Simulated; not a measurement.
Working through an atomisation energy of CH₄BNSn, SMILES [BH2][SnH2][C]#N

With the program through its Python package.

Notebook, run cell by cell (the value of a cell's last expression is shown):

In [1]:
```python
from collections import Counter
from dataclasses import dataclass

import dft as az
```

In [2]:
```python
@dataclass
class Options:
    basis: str = "def2-SVP"
    functional: str = "HF"
```

In [3]:
```python
cfg = Options()
```

In [4]:
```python
def energy(molecule, charge=0, unpaired=0):
    calc = molecule.calculation().basis(gaussian=cfg.basis).functional(cfg.functional)
    if charge:
        calc = calc.charge(charge)
    if unpaired:
        calc = calc.spin("collinear", total=unpaired)
    return calc.run(threads=1, pin="off").report["free_energy_ev"]
```

In [5]:
```python
system = (
    az.Crystal.molecule()
    .atom("B", (-0.9591, 1.2482, -0.2522))
    .atom("Sn", (-0.1384, -0.7395, -0.0806))
    .atom("C", (1.8161, -0.5789, 0.5561))
    .atom("N", (3.0195, -0.4831, 0.9255))
    .atom("H", (-1.4074, 1.6629, -1.3263))
    .atom("H", (-1.0672, 2.0135, 0.6806))
    .atom("H", (-0.1517, -1.5316, -1.6338))
    .atom("H", (-1.0196, -1.6485, 1.075))
)
```

In [6]:
```python
# unpaired electrons of the ground-state atoms
unpaired = {"B": 1, "Sn": 2, "C": 2, "N": 3, "H": 1}
counts = Counter(site.symbol for site in system.cartesian_sites)
atom_energy = {s: energy(az.Crystal.molecule().atom(s, (0, 0, 0)), 0, unpaired[s]) for s in counts}
whole = energy(system, 0, 0)
for s, e in atom_energy.items():
    print(f"{s:2s} x{counts[s]}  {e:14.5f} eV")
print(f"CH4BNSn: {whole:.5f} eV")
split = sum(counts[s] * e for s, e in atom_energy.items()) - whole
print(f"atomisation energy (no zero-point term): {96.485332 * split:.1f} kJ/mol, {split / sum(counts.values()):.3f} eV an atom")
```
```text
B  x1      -666.69406 eV
Sn x1     -5805.17192 eV
C  x1     -1024.37889 eV
N  x1     -1478.57238 eV
H  x4       -13.58606 eV
CH4BNSn: -9047.25021 eV
atomisation energy (no zero-point term): 1745.3 kJ/mol, 2.261 eV an atom
```

1745.3 kJ/mol from the electronic energies, without the zero-point term.

Notes:
- Total energies depend on the basis set; only differences at equal settings carry meaning.
- The geometry is a force-field or estimated start, not a minimum of this method, and the basis set is short of its limit. All parts are taken at fixed geometry, without zero-point energy.
- def2 sets replace the cores of elements past krypton by effective core potentials.
- Hartree-Fock leaves correlation out, so bond, atomisation and ionisation energies come out well too low.
- The spin-orbit lowering of heavy atoms is left out.
- Wall time of the script: 1.8 s on 1 thread of Arm Neoverse V1, with other jobs on the host, peak memory 0.2 GiB.
